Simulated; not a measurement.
# BaOs2: one candidate of a structure search, part 3 of 4

Aim: relax a trial structure of BaOs2 and see where it ends.

DFT PBE, scalar-relativistic, plane waves, PAW.

## Step 4: Another rough relaxation

The end of the coarse run is made exact in the group found at a tolerance of 0.06 Å and reduced to its primitive cell.

input.yaml

```yaml
crystal:
  lattice:
    - [4.0619763385, 0.0, 0.0]
    - [-2.0309881693, 3.5177746987, 0.0]
    - [0.0, 0.0, 11.8333139231]
  atoms:
    - { symbol: Ba, position: [0.3333333333, 0.6666666667, 0.75] }
    - { symbol: Ba, position: [0.6666666667, 0.3333333333, 0.25] }
    - { symbol: Os, position: [0.6666666667, 0.3333333333, 0.9805528654] }
    - { symbol: Os, position: [0.3333333333, 0.6666666667, 0.0194471346] }
    - { symbol: Os, position: [0.3333333333, 0.6666666667, 0.4805528654] }
    - { symbol: Os, position: [0.6666666667, 0.3333333333, 0.5194471346] }
basis:
  ecutwfc: 420
kpoints:
  mp_grid: { grid: [6, 6, 2] }
hamiltonian:
  xc: pbe
scf:
  occupations: { method: gaussian, width: 0.1 }
  lower_state_search: "off"
output:
  forces: true
  stress: true
  eigenvalues: true
relax:
  adjacent_minimum: "off"
  f_tol: 0.04
  max_steps: 70
  cell: { stress_tol: 0.4 }
```

On the command line:

```bash
dft run input.yaml --threads 1 --pin off --max-ram 2560MiB --backend cpu --events-out ev --progress --plain --runs-dir out
```

What it wrote:

```text
Warning: RAYON_NUM_THREADS=1 ignored (pool sized by the plan → 1); use --threads N
Engine: dft, x86_64-unknown-linux-gnu
Pseudopotentials: kind: paw
Pseudopotential: Ba, paw, valence charge 10, recommended cutoff 420 eV (normal), Ba.paw
Pseudopotential: Os, paw, valence charge 16, recommended cutoff 420 eV (normal), Os.paw
Functional definition: PBE
  parameter kappa = 0.804
  parameter beta = 0.06672455060314922
  exchange = pbe_x(kappa = kappa, mu = beta*pi^2/3)
  correlation = pbe_c(beta = beta)
Crystal: 6 atoms, lattice volume = 169.088 Å³
Basis set: ecut = 420 eV, 3303 PW (Γ), exchange–correlation on 60×60×160 points (8 copies of the dense FFT grid, shifted against one another)
Bands: 51, of which v1, the nominal top of the filled ones, is band 42 counted from 1 (41 counted from 0)
Symmetry: 24 space group operations
Space group: P63/mmc (ITA 194), of the structure as read, at distance tolerance 5.5e-5 Å
k-points: 14 of 72
Non-local potential: Ba, projectors of the file, l = 0: 3, l = 1: 2, l = 2: 2, l = 3: 2
Non-local potential: Os, projectors of the file, l = 0: 3, l = 1: 2, l = 2: 2, l = 3: 1
PAW form: soft (Blöchl's): semilocal exchange-correlation on the pseudo side does not see the compensation charge
PAW one-centre angular grid: Ba, 194 points (default); XC on 64 Gauss nodes
PAW one-centre angular grid: Os, 590 points (default); XC on 64 Gauss nodes
Initial density: superposition of atomic densities (neutral atoms: chi_scale 0, normalization atom), corrected by the library's trained network
Initial wavefunctions: pseudopotential atomic-orbital guess
Functional: x = pbe(κ = 0.804, μ = 0.2195149727645171), c = pbe(β = 0.06672455060314922)
SCF iter   1: F=—  HF=-57433.764781 eV  |F-HF|=—  |Δ(HF+E_count)|=         —  Δρ=4.49e-3  dr2=2.30e-2  ethr=1.77e-3  ⟨swp⟩=6.3  Hψ=2747  notcnv=0
preconditioner: auto → Kerker (q_TF=auto, 2.428 Å⁻¹)  [metal: Δε(μ)=0.073 eV  Ē_g=6.967 eV  σ=0.100 eV  W_gap=0.39  n_scr=50 (ndim 8)  ℏωp=19.8 eV  f_vac=0.007  D(μ)=6.49/eV (n_scr^D=50)]
SCF iter   2: F=—  HF=-57433.765347 eV  |F-HF|=—  |Δ(HF+E_count)|=   5.66e-4  Δρ=2.55e-3  dr2=8.98e-3  ethr=2.74e-5  ⟨swp⟩=2.0  Hψ=1162  notcnv=0
SCF iter   3: F=—  HF=-57433.765928 eV  |F-HF|=—  |Δ(HF+E_count)|=   5.81e-4  Δρ=4.35e-4  dr2=1.27e-3  ethr=1.07e-5  ⟨swp⟩=2.2  Hψ=921  notcnv=0
SCF iter   4: F=—  HF=-57433.765882 eV  |F-HF|=—  |Δ(HF+E_count)|=   4.68e-5  Δρ=2.32e-4  dr2=2.82e-4  ethr=1.51e-6  ⟨swp⟩=2.0  Hψ=953  notcnv=0
SCF iter   5: F=—  HF=-57433.765867 eV  |F-HF|=—  |Δ(HF+E_count)|=   1.43e-5  Δρ=5.25e-5  dr2=6.52e-6  ethr=3.35e-7  ⟨swp⟩=2.1  Hψ=1079  notcnv=0
SCF iter   6: F=—  HF=-57433.765877 eV  |F-HF|=—  |Δ(HF+E_count)|=   9.41e-6  Δρ=1.14e-5  dr2=3.36e-7  ethr=7.76e-9  ⟨swp⟩=2.0  Hψ=1116  notcnv=0
SCF iter   7: F=-57433.765877 eV  HF=-57433.765877 eV  |F-HF|=8.05e-9  |Δ(HF+E_count)|=   8.71e-8  Δρ=3.38e-6  dr2=4.18e-8  ethr=1.19e-10  ⟨swp⟩=9.9  Hψ=3362  notcnv=0
SCF 1 converged in 7 iterations: F = -57433.765877 eV  dr2 = 4.18e-8
relax step   1: F+E_penalty+E_count = -57433.76587673 eV  Δ(F+E_penalty+E_count) = +0.000e0 eV  max|allowed force component| = 1.615e-1 eV/Å  Δτ_max = 0.0000 Å  P = +0.427 GPa  Ω = 169.088 Å³  (7 SCF iters, dr2 threshold 1.00e-7 eV, accepted)
Crystal: 6 atoms, lattice volume = 170.902 Å³
Basis set: ecut = 420 eV, 3315 PW (Γ), exchange–correlation on 60×60×160 points (8 copies of the dense FFT grid, shifted against one another)
Initial density: handed on by an earlier stage of this run
Initial wavefunctions: those handed on with the density
iter 1 solved again at ethr=1.19e-5 eV; its pass at ethr=3.10e-3 eV (dr2=1.00e-2 eV) is discarded
SCF iter   1: F=—  HF=-57433.771876 eV  |F-HF|=—  |Δ(HF+E_count)|=         —  Δρ=3.60e-3  dr2=1.01e-2  ethr=1.19e-5  ⟨swp⟩=2.0  Hψ=3119  notcnv=0
preconditioner: auto → Kerker (q_TF=auto, 2.424 Å⁻¹)  [metal: Δε(μ)=0.026 eV  Ē_g=6.952 eV  σ=0.100 eV  W_gap=0.15  n_scr=50 (ndim 8)  ℏωp=19.7 eV  f_vac=0.009  D(μ)=4.65/eV (n_scr^D=38)]
SCF iter   2: F=—  HF=-57433.770377 eV  |F-HF|=—  |Δ(HF+E_count)|=   1.50e-3  Δρ=2.04e-3  dr2=3.93e-3  ethr=1.19e-5  ⟨swp⟩=1.2  Hψ=721  notcnv=0
SCF iter   3: F=—  HF=-57433.769604 eV  |F-HF|=—  |Δ(HF+E_count)|=   7.74e-4  Δρ=2.58e-4  dr2=2.69e-4  ethr=4.68e-6  ⟨swp⟩=2.5  Hψ=1206  notcnv=0
SCF iter   4: F=—  HF=-57433.769587 eV  |F-HF|=—  |Δ(HF+E_count)|=   1.66e-5  Δρ=6.77e-5  dr2=1.97e-5  ethr=3.20e-7  ⟨swp⟩=2.3  Hψ=1223  notcnv=0
SCF iter   5: F=—  HF=-57433.769587 eV  |F-HF|=—  |Δ(HF+E_count)|=   6.61e-8  Δρ=2.57e-5  dr2=2.05e-6  ethr=2.35e-8  ⟨swp⟩=2.1  Hψ=1074  notcnv=0
SCF iter   6: F=-57433.769587 eV  HF=-57433.769587 eV  |F-HF|=5.41e-9  |Δ(HF+E_count)|=   2.48e-7  Δρ=6.49e-6  dr2=1.13e-7  ethr=7.14e-10  ⟨swp⟩=7.1  Hψ=3226  notcnv=0
SCF 2 converged in 6 iterations: F = -57433.769587 eV  dr2 = 1.13e-7
relax step   2: F+E_penalty+E_count = -57433.76958723 eV  Δ(F+E_penalty+E_count) = -3.710e-3 eV  max|allowed force component| = 8.570e-2 eV/Å  Δτ_max = 0.0217 Å  P = -0.247 GPa  Ω = 170.902 Å³  energy of the carried Pulay correction = -2.920e-4 eV  (6 SCF iters, dr2 threshold 6.00e-7 eV, accepted)
Crystal: 6 atoms, lattice volume = 170.319 Å³
iter 1 solved again at ethr=1.41e-6 eV; its pass at ethr=3.10e-3 eV (dr2=1.19e-3 eV) is discarded
SCF iter   1: F=—  HF=-57433.773060 eV  |F-HF|=—  |Δ(HF+E_count)|=         —  Δρ=1.26e-3  dr2=1.39e-3  ethr=1.41e-6  ⟨swp⟩=2.4  Hψ=2976  notcnv=0
preconditioner: auto → Kerker (q_TF=auto, 2.425 Å⁻¹)  [metal: Δε(μ)=0.040 eV  Ē_g=6.958 eV  σ=0.100 eV  W_gap=0.22  n_scr=50 (ndim 8)  ℏωp=19.7 eV  f_vac=0.008  D(μ)=5.30/eV (n_scr^D=38)]
SCF iter   2: F=—  HF=-57433.772870 eV  |F-HF|=—  |Δ(HF+E_count)|=   1.91e-4  Δρ=7.21e-4  dr2=5.71e-4  ethr=1.41e-6  ⟨swp⟩=1.1  Hψ=716  notcnv=0
SCF iter   3: F=—  HF=-57433.772757 eV  |F-HF|=—  |Δ(HF+E_count)|=   1.13e-4  Δρ=9.55e-5  dr2=4.09e-5  ethr=6.80e-7  ⟨swp⟩=2.6  Hψ=1236  notcnv=0
SCF iter   4: F=—  HF=-57433.772751 eV  |F-HF|=—  |Δ(HF+E_count)|=   5.88e-6  Δρ=3.06e-5  dr2=2.70e-6  ethr=4.87e-8  ⟨swp⟩=2.2  Hψ=1206  notcnv=0
iter 5 did not close the SCF: its close was put off for the readings that it lacked (scf_convergence_deferred on its scf_iter line)
SCF iter   5: F=-57433.772751 eV  HF=-57433.772751 eV  |F-HF|=6.00e-8  |Δ(HF+E_count)|=   2.96e-8  Δρ=9.33e-6  dr2=3.17e-7  ethr=3.22e-9  ⟨swp⟩=2.3  Hψ=1164  notcnv=0
SCF iter   6: F=-57433.772751 eV  HF=-57433.772751 eV  |F-HF|=2.67e-9  |Δ(HF+E_count)|=   3.63e-8  Δρ=2.65e-6  dr2=1.66e-8  ethr=3.78e-10  ⟨swp⟩=3.8  Hψ=2839  notcnv=0
SCF 3 converged in 6 iterations: F = -57433.772751 eV  dr2 = 1.66e-8
relax step   3: F+E_penalty+E_count = -57433.77275089 eV  Δ(F+E_penalty+E_count) = -3.164e-3 eV  max|allowed force component| = 4.683e-3 eV/Å  Δτ_max = 0.0075 Å  P = +0.010 GPa  Ω = 170.319 Å³  energy of the carried Pulay correction = -1.986e-4 eV  (6 SCF iters, dr2 threshold 6.00e-7 eV, accepted)
Initial wavefunctions: pseudopotential atomic-orbital guess (no wavefunctions were taken with the density)
iter 1 solved again at ethr=2.42e-7 eV; its pass at ethr=3.10e-3 eV (dr2=2.04e-4 eV) is discarded
SCF iter   1: F=—  HF=-57433.772807 eV  |F-HF|=—  |Δ(HF+E_count)|=         —  Δρ=7.98e-5  dr2=2.88e-7  ethr=2.42e-7  ⟨swp⟩=3.9  Hψ=4859  notcnv=0
preconditioner: auto → Kerker (q_TF=auto, 2.425 Å⁻¹)  [metal: Δε(μ)=0.042 eV  Ē_g=6.959 eV  σ=0.100 eV  W_gap=0.24  n_scr=50 (ndim 8)  ℏωp=19.7 eV  f_vac=0.008  D(μ)=5.32/eV (n_scr^D=38)]
SCF iter   2: F=—  HF=-57433.772916 eV  |F-HF|=—  |Δ(HF+E_count)|=   1.09e-4  Δρ=4.05e-5  dr2=7.45e-8  ethr=3.43e-10  ⟨swp⟩=3.4  Hψ=1398  notcnv=0
iter 3 did not close the SCF: its close was put off for the readings that it lacked (scf_convergence_deferred on its scf_iter line)
SCF iter   3: F=-57433.772951 eV  HF=-57433.772951 eV  |F-HF|=6.91e-9  |Δ(HF+E_count)|=   3.54e-5  Δρ=8.64e-7  dr2=1.39e-9  ethr=8.87e-11  ⟨swp⟩=2.2  Hψ=1183  notcnv=0
iter 4 did not close the SCF: its close was put off for the readings that it lacked (scf_convergence_deferred on its scf_iter line)
SCF iter   4: F=-57433.772951 eV  HF=-57433.772951 eV  |F-HF|=1.75e-10  |Δ(HF+E_count)|=   6.90e-9  Δρ=3.32e-7  dr2=4.04e-10  ethr=1.65e-12  ⟨swp⟩=2.1  Hψ=1246  notcnv=0
iter 5 did not close the SCF: its close was put off for the readings that it lacked (scf_convergence_deferred on its scf_iter line)
SCF iter   5: F=-57433.772951 eV  HF=-57433.772951 eV  |F-HF|=1.46e-11  |Δ(HF+E_count)|=  2.47e-10  Δρ=8.17e-8  dr2=2.05e-11  ethr=1.00e-12  ⟨swp⟩=2.4  Hψ=1070  notcnv=0
SCF iter   6: F=-57433.772951 eV  HF=-57433.772951 eV  |F-HF|=0.00e0  |Δ(HF+E_count)|=  2.18e-11  Δρ=2.38e-8  dr2=1.89e-12  ethr=1.00e-12  ⟨swp⟩=3.1  Hψ=1811  notcnv=0
SCF 4 converged in 6 iterations: F = -57433.772951 eV  dr2 = 1.89e-12
relax step   4: F+E_penalty+E_count = -57433.77295114 eV  Δ(F+E_penalty+E_count) = -2.003e-4 eV  max|allowed force component| = 4.734e-3 eV/Å  Δτ_max = 0.0000 Å  P = +0.009 GPa  Ω = 170.319 Å³  stress off target by 6.82e-2 GPa  SCF on the basis re-selected at this cell (its energy is not comparable with the rows above)  (6 SCF iters)
basis re-selected at this cell: Δ(F+E_penalty+E_count) = -2.003e-4 eV, ΔP = -0.001 GPa vs the last step (what re-selecting the basis moved, of the pressure what is left beyond the Pulay correction that the steps carried, after the strain that the cell walked since its last selection, with what the two solves' SCF thresholds leave and, on support functions, any second-order correction that the steps lacked; it is no measure of the basis error at this ecutwfc). This SCF's stress stands 6.82e-2 GPa from its target on what of the cell is left free (relax.cell.stress_tol is 4.00e-1 GPa) and its largest allowed force component is 4.73e-3 eV/Å (relax.f_tol is 4.00e-2 eV/Å): within both
SCF converged after 6 iterations
Free energy (F): -57433.772951 eV
Harris-Foulkes:  -57433.772951 eV  (|F-HF|=0.00e0)
Internal energy: -57433.746343 eV  (E = F + TS)
E sigma→0 (E₀):  -57433.759647 eV
Entropy (-TS):   -0.026608 eV (-4.435 meV/atom)
Fermi energy:    12.080136 eV
--- Per-component energies (eV) ---
  E_band       = -1124.409503
  E_kinetic    = 2576.436611
  E_local      = -8929.509262  (includes V_loc(G=0)·N_el)
  E_nonlocal   = 113.395104
  E_hartree    = 3711.746564
  E_xc         = -1395.902867
  E_vxc        = -1397.780853  (∫ρ·V_xc dr)
  E_paw        = -46499.647389  (= ΣΔE_a)
  E_vpaw       = -910.443865  (= ΣTr[D̂ρ^β])
  E_aug_tail   = -0.000289  (compensation charges beyond the density's cutoff)
  E_ewald      = -7010.264814
  E_smearing   = -0.026608  (= −TS)
  E_closure    = 0.000000  (closes the sum)
  Σ components = -57433.772951   (vs F -57433.772951, Δ=0.00e0)
--- Forces (eV/Å), atoms counted from 1 ---
  atom   1  Ba    -0.00000000    -0.00000000     0.00000000
  atom   2  Ba     0.00000000     0.00000000    -0.00000000
  atom   3  Os     0.00000000     0.00000000     0.00473381
  atom   4  Os    -0.00000000    -0.00000000    -0.00473381
  atom   5  Os     0.00000000    -0.00000000     0.00473381
  atom   6  Os     0.00000000     0.00000000    -0.00473381
  max |Σ_I F_I| component: 8.10e-18 eV/Å
--- Stress (GPa, compression-positive) ---
       -0.020468       0.000000      -0.000000
        0.000000      -0.020468       0.000000
       -0.000000       0.000000       0.068243
  P = ⅓ Tr σ = 0.0091 GPa (0.091 kbar)
--- Band table (eV; the first three rows and the last of 14) ---
  k-point 0: bands = ["-73.9241", "-73.9241", "-73.6913", "-73.6913", "-33.9168", "-33.9168", "-33.9168", "-33.9168", "-33.1790", "-33.1790", "-32.9734", "-32.9734", "-32.8041", "-32.8041", "-32.8041", "-32.8041", "-15.5427", "-15.5380", "-0.9694", "-0.8194", "-0.4743", "-0.4743", "-0.4666", "-0.4666", "5.5429", "6.0301", "8.4963", "8.4963", "8.6225", "8.6225", "9.1297", "9.3954", "9.3954", "9.4261", "9.4261", "10.3430", "10.3532", "10.6935", "11.0296", "11.0296", "11.0878", "11.0878", "11.5111", "12.2460", "12.8769", "12.8769", "13.0755", "13.0755", "13.3522", "15.1579", "15.3498"]
  k-point 1: bands = ["-73.9241", "-73.9241", "-73.6913", "-73.6913", "-33.9168", "-33.9168", "-33.9168", "-33.9168", "-33.1790", "-33.1790", "-32.9734", "-32.9734", "-32.8041", "-32.8041", "-32.8041", "-32.8041", "-15.5403", "-15.5403", "-0.8961", "-0.8961", "-0.4705", "-0.4705", "-0.4705", "-0.4705", "5.7862", "5.7862", "8.5572", "8.5572", "8.5572", "8.5572", "9.4125", "9.4125", "9.4125", "9.4125", "9.4205", "9.4205", "10.8643", "10.8643", "11.0581", "11.0581", "11.0581", "11.0581", "11.8696", "11.8696", "12.9733", "12.9733", "12.9733", "12.9733", "14.0782", "14.0782", "15.4088"]
  k-point 2: bands = ["-73.9105", "-73.9105", "-73.7052", "-73.7052", "-33.9413", "-33.9413", "-33.8740", "-33.8740", "-33.1565", "-33.1565", "-33.0305", "-33.0305", "-32.8144", "-32.8144", "-32.7768", "-32.7768", "-15.5207", "-15.5166", "-0.9164", "-0.7877", "-0.7011", "-0.6923", "-0.5243", "-0.5155", "5.9851", "6.3821", "8.1533", "8.1986", "8.2811", "8.3851", "9.0732", "9.4910", "9.5236", "9.5481", "9.6444", "10.1542", "10.3232", "10.7227", "10.7251", "11.1727", "11.2221", "11.2279", "11.3281", "12.7050", "12.7477", "13.1828", "13.2778", "13.3038", "14.0336", "14.5006", "14.7757"]
  k-point 13: bands = ["-73.8084", "-73.8084", "-73.8084", "-73.8084", "-34.0565", "-34.0565", "-33.4551", "-33.4551", "-33.4551", "-33.4551", "-32.9865", "-32.9865", "-32.9865", "-32.9865", "-32.6507", "-32.6507", "-15.4414", "-15.4414", "-1.0697", "-1.0697", "-1.0525", "-1.0525", "-0.7000", "-0.7000", "6.9145", "6.9145", "8.2360", "8.2360", "8.3278", "8.3278", "8.4309", "8.4309", "9.2063", "9.2063", "9.9493", "9.9493", "10.6846", "10.6846", "11.1257", "11.1257", "12.2912", "12.2912", "13.1969", "13.1969", "13.4993", "13.4993", "13.6869", "13.6869", "14.4795", "14.4795", "14.9995"]
--- Relaxed structure (3 steps of the walk, 3 accepted, 1 SCFs on fresh bases) ---
  F+E_penalty+E_count = -57433.77295114 eV   max|allowed force component| = 4.734e-3 eV/Å   (the final SCF, on the basis selected at the relaxed cell)
  cell:  # Å, volume = 170.3193 Å³
    - [4.075518240503404, 2.8963886857553783e-11, -2.958070086866338e-19]
    - [-2.037759120276785, 3.5295023298483224, 1.479035043451379e-19]
    - [-8.617423891102328e-19, 1.4424839309736458e-33, 11.840435085097496]
  atoms:
    - { symbol: Ba, position: [0.33333333333333337, 0.6666666666666665, 0.7500000000000001] }
    - { symbol: Ba, position: [0.6666666666666666, 0.33333333333333326, 0.25000000000000006] }
    - { symbol: Os, position: [0.6666666666666666, 0.33333333333333326, 0.9817516432948871] }
    - { symbol: Os, position: [0.33333333333333337, 0.6666666666666665, 0.01824835670511298] }
    - { symbol: Os, position: [0.33333333333333337, 0.6666666666666665, 0.4817516432948871] }
    - { symbol: Os, position: [0.6666666666666666, 0.33333333333333326, 0.518248356705113] }
```

It took 61 s on 1 thread of Intel Xeon at 2.50GHz (Skylake/Cascade Lake), shared host; peak memory 0.49 GiB.

Step by step:

| step | E - E(step 1) (eV/cell) | largest force component (eV/Å) | pressure (GPa) | volume (Å³) |
| --- | --- | --- | --- | --- |
| 1 | 0.0000 | 0.1615 | 0.43 | 169.09 |
| 2 | -0.0037 | 0.0857 | -0.25 | 170.90 |
| 3 | -0.0069 | 0.0047 | 0.01 | 170.32 |
| 4 | -0.0071 | 0.0047 | 0.01 | 170.32 |

Step 1 is the start. Step 4 repeats the geometry before it on a plane-wave basis chosen anew for that cell, so its energy need not be comparable with the rows above.

|  | before | after | change |
| --- | --- | --- | --- |
| a (Å) | 4.062 | 4.076 | +0.3 % |
| b (Å) | 4.062 | 4.076 | +0.3 % |
| c (Å) | 11.833 | 11.840 | +0.1 % |
| volume (Å³/atom) | 28.18 | 28.39 | +0.7 % |
| shortest distance (Å) | 2.390 | 2.392 | +0.1 % |
| space group (0.01 Å) | P6_3/mmc | P6_3/mmc | same |

The run keeps the 24 symmetry operations of the start, so it could not have lowered the symmetry.

## Step 5: Spin check on a coarse mesh

input.yaml

```yaml
crystal:
  lattice:
    - [4.0755182405, 0.0, 0.0]
    - [-2.0377591203, 3.5295023299, 0.0]
    - [0.0, 0.0, 11.8404350851]
  atoms:
    - { symbol: Ba, position: [0.3333333333, 0.6666666667, 0.75] }
    - { symbol: Ba, position: [0.6666666667, 0.3333333333, 0.25] }
    - { symbol: Os, position: [0.6666666667, 0.3333333333, 0.9817516433], spin: 1.0 }
    - { symbol: Os, position: [0.3333333333, 0.6666666667, 0.0182483567], spin: 1.0 }
    - { symbol: Os, position: [0.3333333333, 0.6666666667, 0.4817516433], spin: 1.0 }
    - { symbol: Os, position: [0.6666666667, 0.3333333333, 0.5182483567], spin: 1.0 }
basis:
  ecutwfc: 420
kpoints:
  mp_grid: { grid: [6, 6, 2] }
hamiltonian:
  xc: pbe
scf:
  occupations: { method: gaussian, width: 0.1 }
  lower_state_search: "off"
output:
  forces: true
  stress: true
  eigenvalues: true
  populations: true
magnetization:
  spin_polarized: true
```

On the command line:

```bash
dft run input.yaml --threads 1 --pin off --max-ram 2560MiB --backend cpu --events-out ev --progress --plain --runs-dir out
```

What it wrote, cut to the lines that bear on the results:

```text
[...]
SCF converged after 15 iterations
Magnetization: 0.0000 μB (42.0000 up, 42.0000 down)
Absolute magnetization: 0.0000 μB (∫|ρ↑−ρ↓|, with the PAW one-centre terms)
Spin contamination: 0.0000 ħ² per cell (⟨S²⟩ above its minimum at these occupations)
[...]
        0.000000      -0.020459       0.000000
        0.000000       0.000000       0.068226
  P = ⅓ Tr σ = 0.0091 GPa (0.091 kbar)
--- Band table (eV; the first three rows and the last of 28) ---
[...]
--- Löwdin populations: 6 sites ---
  site symbol       q [e]    m [muB]
     0     Ba      8.6990     0.0000
     1     Ba      8.6990     0.0000
     2     Os     16.2615     0.0000
     3     Os     16.2615     0.0000
     4     Os     16.2615     0.0000
     5     Os     16.2615     0.0000
  spilling = 0.018521 (of n_electrons = 84.000000)
```

Run time: 55 s. Hardware: 1 thread of Intel Xeon at 2.50GHz (Skylake/Cascade Lake), shared host; peak memory 0.57 GiB.

Per atom:

| atom | Löwdin electrons |
| --- | --- |
| Ba1 | 8.70 |
| Ba2 | 8.70 |
| Os3 | 16.26 |
| Os4 | 16.26 |
| Os5 | 16.26 |
| Os6 | 16.26 |

The Löwdin counts miss 1.56 of the 84 electrons, which the atomic orbitals do not span, so they are no charges.

The same cell is solved with trial moments on Os. The largest site moment that stays is 0.00 μB and the cell's total 0.00 μB. The workflow keeps spin only above 0.25 μB on a site, so the next run goes without spin.

(Part 3 of 4 ends here.)
